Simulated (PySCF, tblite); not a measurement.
# C6H14F3P: geometry, infrared bands and NMR shifts

What infrared bands and NMR shifts should C6H14F3P (`CC[P@TB20](C)(C)(C)C(F)(F)F`) show?

Computed with tblite 0.8.0 and PySCF 2.14.0, with density-fitted response routines of our own, on a single molecule in the gas phase. Atoms count from 0, in the outputs and in this text.

## Step 1: The starting structure

24 atoms, charge 0, multiplicity 1; geometry from: force field or distance geometry start.

Bonds of the start (Å): C0–C1 1.51, C1–P2 1.78, P2–C3 1.81, P2–C4 1.80, P2–C5 1.84, P2–C6 1.80, C6–F7 1.39, C6–F8 1.38, C6–F9 1.36, C0–H10 1.10, C0–H11 1.11, C0–H12 1.10, C1–H13 1.12, C1–H14 1.11, C3–H15 1.12, C3–H16 1.11, C3–H17 1.11, C4–H18 1.11, C4–H19 1.12, C4–H20 1.12, C5–H21 1.12, C5–H22 1.13, C5–H23 1.11.

## Step 2: Relaxing the molecule with GFN2-xTB

The job: settings as JSON, then the geometry in Å.

```
{"job": {"kind": "relax", "xc": "GFN2-xTB", "basis": "xTB"}, "charge": 0, "multiplicity": 1}
C      2.408100     0.133100    -0.156400
C      1.277600    -0.614700     0.512300
P     -0.353300    -0.053700     0.061200
C     -1.176900    -1.487300     0.797900
C     -0.141100     1.393600     1.110500
C     -1.967200     0.654400    -0.458500
C      0.054600    -0.157700    -1.688500
F      0.717400    -1.366700    -1.859500
F     -1.101700    -0.235900    -2.446200
F      0.756400     0.907800    -2.164700
H      2.162800     1.184400    -0.370100
H      3.292100     0.040700     0.510400
H      2.688800    -0.358900    -1.100200
H      1.405100    -0.431900     1.613800
H      1.320600    -1.706300     0.301000
H     -2.265200    -1.505400     0.553900
H     -0.763300    -2.450200     0.436200
H     -1.103800    -1.386200     1.903500
H      0.437400     2.211600     0.638600
H      0.380900     1.070300     2.047200
H     -1.151100     1.765600     1.431500
H     -1.868400     1.262500    -1.389600
H     -2.349300     1.342500     0.350400
H     -2.672200    -0.191700    -0.627100
```

Started as:

```
$ OMP_NUM_THREADS=1 python probes_run.py task.json out
```

This one command runs all jobs of the session in turn.

Standard output:

```text
step      E/eV     max force
  0    -995.54782    3.034
  1    -996.23115    1.460
  2    -996.51564    1.167
  3    -996.72192    1.161
  4    -996.99898    0.944
  5    -997.12593    0.805
  6    -997.19291    0.584
  7    -997.22813    0.326
  8    -997.24618    0.217
  9    -997.25638    0.233
 10    -997.26457    0.257
 11    -997.27440    0.231
 12    -997.28707    0.270
 13    -997.30233    0.272
 14    -997.31862    0.320
 15    -997.33458    0.321
 16    -997.34899    0.239
 17    -997.36110    0.208
 18    -997.37144    0.229
 19    -997.38025    0.241
 20    -997.38757    0.187
 21    -997.39379    0.195
 22    -997.39935    0.154
 23    -997.40459    0.201
 24    -997.40952    0.172
 25    -997.41380    0.151
 26    -997.41705    0.111
 27    -997.41958    0.101
 28    -997.42208    0.127
 29    -997.42497    0.173
 30    -997.42797    0.141
 31    -997.43061    0.103
 32    -997.43277    0.116
 33    -997.43498    0.175
 34    -997.43732    0.159
 35    -997.44007    0.106
 36    -997.44121    0.094
 37    -997.44292    0.107
 38    -997.44444    0.115
 39    -997.44626    0.122
 40    -997.44783    0.094
 41    -997.44937    0.099
 42    -997.45108    0.131
 43    -997.45325    0.146
 44    -997.45556    0.161
 45    -997.45740    0.099
 46    -997.45873    0.077
 47    -997.46001    0.085
 48    -997.46167    0.152
 49    -997.46402    0.185
 50    -997.46709    0.169
 51    -997.47042    0.162
 52    -997.47318    0.101
 53    -997.47518    0.105
 54    -997.47109    0.317
 55    -997.47810    0.127
 56    -997.47947    0.098
 57    -997.48580    0.145
 58    -997.48770    0.148
 59    -997.49451    0.150
 60    -997.49721    0.131
 61    -997.50008    0.102
 62    -997.50184    0.126
 63    -997.50389    0.143
 64    -997.50632    0.105
 65    -997.50919    0.092
 66    -997.51159    0.121
 67    -997.51466    0.126
 68    -997.51741    0.115
 69    -997.51956    0.168
 70    -997.52190    0.148
 71    -997.52410    0.125
 72    -997.52732    0.097
 73    -997.52878    0.107
 74    -997.53258    0.161
 75    -997.53766    0.221
 76    -997.54340    0.207
 77    -997.54764    0.134
 78    -997.54887    0.197
 79    -997.55313    0.149
 80    -997.55608    0.118
 81    -997.56126    0.144
 82    -997.56685    0.142
 83    -997.57210    0.145
 84    -997.57835    0.184
 85    -997.58551    0.167
 86    -997.59230    0.350
 87    -997.59952    0.214
 88    -997.60660    0.159
 89    -997.61480    0.150
 90    -997.62092    0.167
 91    -997.63349    0.268
 92    -997.64757    0.286
 93    -997.66836    0.287
 94    -997.68666    0.315
 95    -997.70236    0.300
 96    -997.71674    0.361
 97    -997.73075    0.371
 98    -997.74703    0.552
 99    -997.76245    0.514
100    -997.78454    0.368
101    -997.80766    0.315
102    -997.82842    0.287
103    -997.85092    0.363
104    -997.87984    0.433
105    -997.88741    0.628
106    -997.93995    0.417
107    -997.96433    0.290
108    -997.97949    0.212
109    -997.98495    0.172
110    -997.99299    0.174
111    -997.99851    0.229
112    -998.00321    0.157
113    -998.00669    0.118
114    -998.00941    0.117
115    -998.01201    0.109
116    -998.01473    0.116
117    -998.01719    0.138
118    -998.01938    0.123
119    -998.02156    0.120
120    -998.02362    0.172
121    -998.02564    0.112
122    -998.02707    0.103
123    -998.02823    0.079
124    -998.02913    0.079
125    -998.03026    0.070
126    -998.03118    0.057
127    -998.03208    0.054
128    -998.03286    0.063
129    -998.03386    0.073
130    -998.03528    0.092
131    -998.03710    0.122
132    -998.03844    0.142
133    -998.04024    0.071
134    -998.04103    0.059
135    -998.04166    0.052
136    -998.04261    0.063
137    -998.04381    0.087
138    -998.04499    0.074
139    -998.04604    0.085
140    -998.04695    0.055
141    -998.04794    0.061
142    -998.04895    0.094
143    -998.04976    0.078
144    -998.05069    0.090
145    -998.05158    0.081
146    -998.05263    0.050
147    -998.05326    0.046
148    -998.05390    0.041
149    -998.05437    0.047
150    -998.05498    0.054
151    -998.05559    0.057
152    -998.05636    0.057
153    -998.05697    0.053
154    -998.05761    0.056
155    -998.05869    0.067
156    -998.06005    0.098
157    -998.06128    0.069
158    -998.06191    0.099
159    -998.06220    0.090
160    -998.06277    0.048
161    -998.06309    0.039
162    -998.06350    0.037
163    -998.06392    0.043
164    -998.06437    0.041
165    -998.06475    0.039
166    -998.06505    0.038
167    -998.06531    0.028
168    -998.06553    0.028
169    -998.06568    0.020
170    -998.06579    0.018
171    -998.06587    0.018
172    -998.06596    0.016
173    -998.06604    0.016
174    -998.06611    0.015
175    -998.06616    0.013
176    -998.06621    0.016
177    -998.06626    0.014
178    -998.06630    0.013
179    -998.06633    0.011
180    -998.06636    0.011
181    -998.06639    0.009
```

Step by step: (not every step is listed)

```tsv
step	energy from step 0 (eV)	largest force (eV/Å)
0	0.0000	3.0337
1	-0.6833	1.4604
2	-0.9678	1.1671
3	-1.1741	1.1606
4	-1.4512	0.9444
5	-1.5781	0.8047
6	-1.6451	0.5838
7	-1.6803	0.3261
8	-1.6984	0.2169
24	-1.8617	0.1718
40	-1.9000	0.0938
56	-1.9316	0.0980
72	-1.9795	0.0972
88	-2.0588	0.1590
104	-2.3320	0.4335
120	-2.4758	0.1723
136	-2.4948	0.0632
152	-2.5085	0.0571
168	-2.5177	0.0281
176	-2.5184	0.0164
177	-2.5184	0.0137
178	-2.5185	0.0127
179	-2.5185	0.0112
180	-2.5185	0.0112
181	-2.5186	0.0087
```

Close pairs (by a distance rule), those that changed most:

```tsv
bond	before (Å)	after (Å)	change (Å)
P2–C6	1.800	2.090	+0.290
P2–C4	1.800	1.905	+0.105
C1–P2	1.783	1.853	+0.070
C5–H22	1.129	1.086	-0.042
C4–H20	1.123	1.090	-0.034
C4–H19	1.120	1.089	-0.031
C1–H13	1.124	1.093	-0.031
P2–C3	1.810	1.840	+0.030
```

The next job starts from the end point, and lists it.

## Step 3: Infrared spectrum with GFN2-xTB

The job: settings as JSON, then the geometry in Å.

```
{"job": {"kind": "ir", "xc": "GFN2-xTB", "basis": "xTB"}, "charge": 0, "multiplicity": 1}
C      2.215097     0.869256    -0.345825
C      1.496499    -0.303042     0.316095
P     -0.340795    -0.103445     0.185614
C     -1.403195    -1.456677     0.837016
C     -0.492667     0.898664     1.799046
C     -1.077646     1.228047    -0.853694
C     -0.247175    -1.184754    -1.599908
F      0.220250    -2.452470    -1.439826
F     -1.483952    -1.334523    -2.149031
F      0.515698    -0.656356    -2.592631
H      1.884308     1.816181     0.076277
H      3.288939     0.780998    -0.192052
H      2.025944     0.882295    -1.415812
H      1.745622    -0.344843     1.379132
H      1.798803    -1.241630    -0.151341
H     -2.362828    -1.016417     1.105294
H     -1.557511    -2.270027     0.134903
H     -0.936343    -1.839720     1.743291
H      0.129763     1.791551     1.763102
H     -0.190741     0.315839     2.667442
H     -1.523953     1.216458     1.949712
H     -0.491960     1.363435    -1.760292
H     -1.148073     2.164860    -0.308390
H     -2.075819     0.896082    -1.140563
```

Standard output:

```text
mode    cm-1     km/mol
  1     -60.4      0.14
  2      79.3      0.28
  3      93.0      0.23
  4     107.7      0.84
  5     115.4      1.78
  6     137.9      2.31
  7     165.6      0.08
  8     183.7      0.89
  9     214.9      1.23
 10     225.5     18.46
 11     242.1     32.50
 12     299.3      2.05
 13     308.2      7.78
 14     340.6      1.76
 15     343.9      9.02
 16     357.5      0.60
 17     382.1     33.05
 18     462.1      0.70
 19     463.4      0.55
 20     587.3      8.20
 21     615.4     37.62
 22     621.7     97.80
 23     710.5      5.94
 24     725.1      8.30
 25     743.1      5.70
 26     763.5      2.28
 27     801.7     32.29
 28     837.1    106.53
 29     878.1    160.79
 30     911.5     14.33
 31     932.0    194.67
 32     989.4    191.59
 33     998.9    172.56
 34    1011.9    121.74
 35    1014.5     53.05
 36    1059.5      7.44
 37    1109.8     26.80
 38    1212.0      6.52
 39    1250.3      6.22
 40    1308.6     11.77
 41    1318.7      5.52
 42    1340.8      8.43
 43    1409.7      2.30
 44    1418.6      2.89
 45    1423.7      4.18
 46    1424.6      2.17
 47    1430.2      2.05
 48    1439.7      0.26
 49    1482.1      0.69
 50    1482.6      0.35
 51    1490.6      3.02
 52    1496.7      6.34
 53    2952.0     18.50
 54    2976.6      3.58
 55    2991.6      1.22
 56    2994.6      6.44
 57    2999.4      3.94
 58    3003.0     29.13
 59    3007.6     17.25
 60    3013.0     26.49
 61    3018.3      3.41
 62    3025.4     24.09
 63    3030.0     21.82
 64    3032.5     29.62
 65    3046.3      3.94
 66    3055.5      9.99
```

Which atoms move in the most intense modes:

```tsv
cm⁻¹	km/mol	atoms
622	97.8	C4 38 %, P2 22 %
837	106.5	P2 30 %, H21 15 %
878	160.8	P2 24 %, H23 15 %
932	194.7	H16 21 %, H22 16 %, H15 10 %
989	191.6	C6 54 %, F8 13 %
999	172.6	C6 57 %, F7 10 %
1012	121.7	H14 26 %, C6 22 %, H13 14 %
1014	53.0	H11 27 %, H13 18 %, C6 13 %, C0 13 %
```

## Step 4: Nuclear shieldings: PBE0/pcSseg-1

The job, as its differences from that of step 3:

```diff
@@ -1,2 +1,2 @@
-{"job": {"kind": "ir", "xc": "GFN2-xTB", "basis": "xTB"}, "charge": 0, "multiplicity": 1}
+{"job": {"kind": "nmr", "xc": "PBE0", "basis": "pcSseg-1"}, "charge": 0, "multiplicity": 1}
 C      2.215097     0.869256    -0.345825
```

Method: GIAO PBE0/pcSseg-1 NMR shielding, non-relativistic, gas phase.

Standard output:

```text
coarse grid: 20080 points
cycle   1  E = -876.8951242783  dE =  1.044e+00  |g| = 9.501e-01  |ddm| = 4.252e+00
cycle   2  E = -876.7539999959  dE =  1.411e-01  |g| = 1.349e+00  |ddm| = 1.340e+00
cycle   3  E = -877.0602263995  dE = -3.062e-01  |g| = 1.007e-01  |ddm| = 8.681e-01
cycle   4  E = -877.0622418157  dE = -2.015e-03  |g| = 3.750e-02  |ddm| = 1.422e-01
cycle   5  E = -877.0625427089  dE = -3.009e-04  |g| = 7.248e-03  |ddm| = 3.234e-02
cycle   6  E = -877.0625550803  dE = -1.237e-05  |g| = 2.198e-03  |ddm| = 1.344e-02
cycle   7  E = -877.0625560351  dE = -9.549e-07  |g| = 3.475e-04  |ddm| = 2.807e-03
final grid: 189200 points
cycle   8  E = -877.1438184087  dE = -8.518e-05  |g| = 1.117e-02  |ddm| = 4.281e-02
cycle   9  E = -877.1438101272  dE =  8.282e-06  |g| = 1.312e-02  |ddm| = 1.842e-02
cycle  10  E = -877.1438480491  dE = -3.792e-05  |g| = 1.147e-03  |ddm| = 9.915e-03
cycle  11  E = -877.1438482369  dE = -1.878e-07  |g| = 3.445e-04  |ddm| = 9.519e-04
cycle  12  E = -877.1438482546  dE = -1.771e-08  |g| = 8.251e-05  |ddm| = 2.754e-04
cycle  13  E = -877.1438482560  dE = -1.422e-09  |g| = 2.649e-05  |ddm| = 1.489e-04
cycle  14  E = -877.1438482562  dE = -1.346e-10  |g| = 4.488e-06  |ddm| = 3.256e-05
converged SCF energy = -877.1438482562

GIAO shielding tensors (ppm)
atom      isotropic    diamagn.    paramagn.     s11        s22        s33       span
  0 C      177.071     247.254     -70.183    170.337    175.208    185.666     15.329
  1 C      156.463     255.174     -98.711    126.100    164.388    178.901     52.802
  2 P      453.223     958.083    -504.860    247.326    540.508    571.835    324.509
  3 C      165.133     254.739     -89.606    132.527    166.600    196.271     63.743
  4 C      160.301     258.243     -97.942    139.471    155.328    186.102     46.631
  5 C      169.463     255.755     -86.293    135.419    182.800    190.170     54.751
  6 C       42.522     261.138    -218.616     31.781     33.313     62.470     30.689
  7 F      264.341     477.636    -213.295    172.252    272.902    347.870    175.619
  8 F      264.242     477.431    -213.188    170.555    274.524    347.648    177.093
  9 F      266.126     477.669    -211.543    180.237    272.384    345.757    165.520
 10 H       30.503      31.020      -0.517     25.898     29.856     35.756      9.858
 11 H       30.192      27.979       2.212     24.961     27.037     38.577     13.616
 12 H       29.883      30.606      -0.724     24.566     30.098     34.984     10.418
 13 H       30.314      33.323      -3.010     26.287     29.093     35.561      9.274
 14 H       29.382      32.844      -3.462     25.385     28.656     34.105      8.719
 15 H       29.896      31.258      -1.362     26.541     28.235     34.913      8.372
 16 H       29.968      31.541      -1.572     24.458     29.447     36.001     11.543
 17 H       30.006      31.593      -1.587     26.513     28.455     35.050      8.537
 18 H       30.893      33.548      -2.654     27.012     30.045     35.624      8.612
 19 H       31.530      33.335      -1.806     28.242     29.107     37.240      8.998
 20 H       31.366      33.104      -1.738     28.374     29.563     36.161      7.787
 21 H       29.827      32.111      -2.284     25.906     29.364     34.212      8.307
 22 H       31.045      32.421      -1.376     26.487     29.302     37.346     10.859
 23 H       29.284      31.255      -1.972     25.399     28.640     33.813      8.414
```

It took 4.3 min on 1 thread, shared host.

Shifts follow as δ = σ(reference) − σ, with reference shieldings (ppm) from runs at the same level and on the same kind of geometry: ¹H TMS 31.72, ¹³C TMS 186.9, ¹⁹F CFCl3 170.9, ³¹P H3PO4 318.4. The references are single molecules in the gas phase, so shifts against H2O, NH3, PH3, H3PO4 or CFCl3 are not on the usual liquid scales and can be off by tens of ppm. Atoms listed in one row are averaged.

```tsv
atoms	environment	σ (ppm)	δ (ppm)	δ scaled to CDCl3
C6	CF3 carbon	42.5	144.4	139.0
C1	sp3 CH2 bonded to P	156.5	30.5	27.8
C4	methyl carbon bonded to P	160.3	26.6	24.1
C3	methyl carbon bonded to P	165.1	21.8	19.4
C5	methyl carbon bonded to P	169.5	17.5	15.1
C0	methyl carbon	177.1	9.9	7.7
H14	hydrogen on an sp3 CH2 bonded to P	29.38	2.33	2.31
H15, H16, H17	hydrogen on a methyl carbon bonded to P	29.96	1.76	1.76
H21, H22, H23	hydrogen on a methyl carbon bonded to P	30.05	1.67	1.68
H10, H11, H12	hydrogen on a methyl carbon	30.19	1.52	1.54
H13	hydrogen on an sp3 CH2 bonded to P	30.31	1.40	1.43
H18, H19, H20	hydrogen on a methyl carbon bonded to P	31.26	0.45	0.53
P2	phosphorus bonded to 5 C	453.2	-134.8	–
F7, F8, F9	fluorine of a CF3 group	264.9	-94.0	–
```

The scaled column applies a straight-line fit of computed shieldings to shifts measured in CDCl3, and one for carbons that bear F (root-mean-square error 0.16 ppm for H, 1.9 ppm for C).

The run also stored atomic charges by several schemes (e):

```tsv
atoms	Mulliken	IAO	Hirshfeld	ESP fit
C0	-0.26	-0.41	-0.12	-0.21
C1	-0.40	-0.46	-0.11	-0.11
P2	0.24	1.19	0.37	0.77
C3	-0.37	-0.64	-0.16	-0.89
C4	-0.51	-0.71	-0.20	-0.86
C5	-0.40	-0.64	-0.17	-0.58
C6	0.57	0.45	0.16	0.56
F7, F8, F9	-0.30	-0.31	-0.12	-0.26
```

Mayer bond orders: C0–C1 1.03, C1–P2 0.91, P2–C3 0.96, P2–C4 0.87, P2–C5 0.94, P2–C6 0.67, C6–F7 0.91, C6–F8 0.91, C6–F9 0.91.

Orbitals, density, ELF and potential are computed afterwards from the orbital file.

Frontier orbitals at PBE0/pcSseg-1, with the share of their density that lies nearest to each atom:

```tsv
orbital	energy (eV)	lies on
HOMO	-6.36	C6 29 %; C4 15 %; P2 9 %
LUMO	1.05	6 H atoms about 8 % each; H20, H22 about 6 % each
```

ELF in a plane through or near 6 of the atoms.

Ten even steps from ' ' (0.00) to '@' (1.00):
```
                                                        
                                                        
                                                        
                      --**++..                          
                    ==@@@@@@##..                        
                    ==@@@@@@%%..                        
                      ##@@@@==                          
            ....::::    ....  ..**++..                  
          ..==++**##**::..::::**%%##--..++@@@@##        
          ..--++--==++##==++##++**::##++@@@@@@@@==      
            ::****--++**====##**----##==@@@@@@@@--      
          ..##@@@@@@++........**%%**::..--%%%%++        
            %%@@@@##    ....    ====                    
            ..--    ..**##**::                          
                    ==%%==##++                          
                    --##%%%%==                          
                    ..--++==..                          
                                                        
                                                        
                                                        
```
The map spans 11.8 Å across and 10.4 Å up, centred on the molecule. Atoms in the plane (x, y in Å): C1 (1.2, 0.0), C3 (-2.0, 0.1), F7 (-0.6, -2.5), H11 (3.3, 0.0), H16 (-2.4, -0.9), H19 (-0.5, 2.5).

On the surface of density 0.002 e/bohr³ the electrostatic potential runs from -1.10 V near F8 to 1.00 V near H17.

## Step 5: Outcome

```
                                                                 quantity                                   value
                                strongest single infrared mode (GFN2-xTB)                    932 cm⁻¹, 195 km/mol
                                             zero-point energy (GFN2-xTB)                          118.5 kcal/mol
                                   ¹³C shifts against TMS (PBE0/pcSseg-1)  144.4, 30.5, 26.6, 21.8, 17.5, 9.9 ppm
   ¹H shifts against TMS (PBE0/pcSseg-1, means over atoms taken as alike)  2.33, 1.76, 1.67, 1.52, 1.40, 0.45 ppm
                                 ³¹P shifts against H3PO4 (PBE0/pcSseg-1)                              -134.8 ppm
¹⁹F shifts against CFCl3 (PBE0/pcSseg-1, means over atoms taken as alike)                               -94.0 ppm
                                    surface potential, least and greatest                      -1.10 V and 1.00 V
```

In words: The optimisation took 181 steps and gained 2.519 eV; among the close pairs (by a distance rule), P2–C6 changed most, from 1.800 to 2.090 Å. The lowest mode is imaginary (60i cm⁻¹), so the xTB geometry is not a minimum. The strongest single mode, at 932 cm⁻¹, is spread over many atoms; the largest shares are those of H16, H22. GFN2-xTB is a fitted tight-binding method: band positions and strengths are rough. Its intensities can rank the bands wrongly. At PBE0/pcSseg-1: The largest span, 325 ppm, is at P2, where the paramagnetic term is -505 ppm.
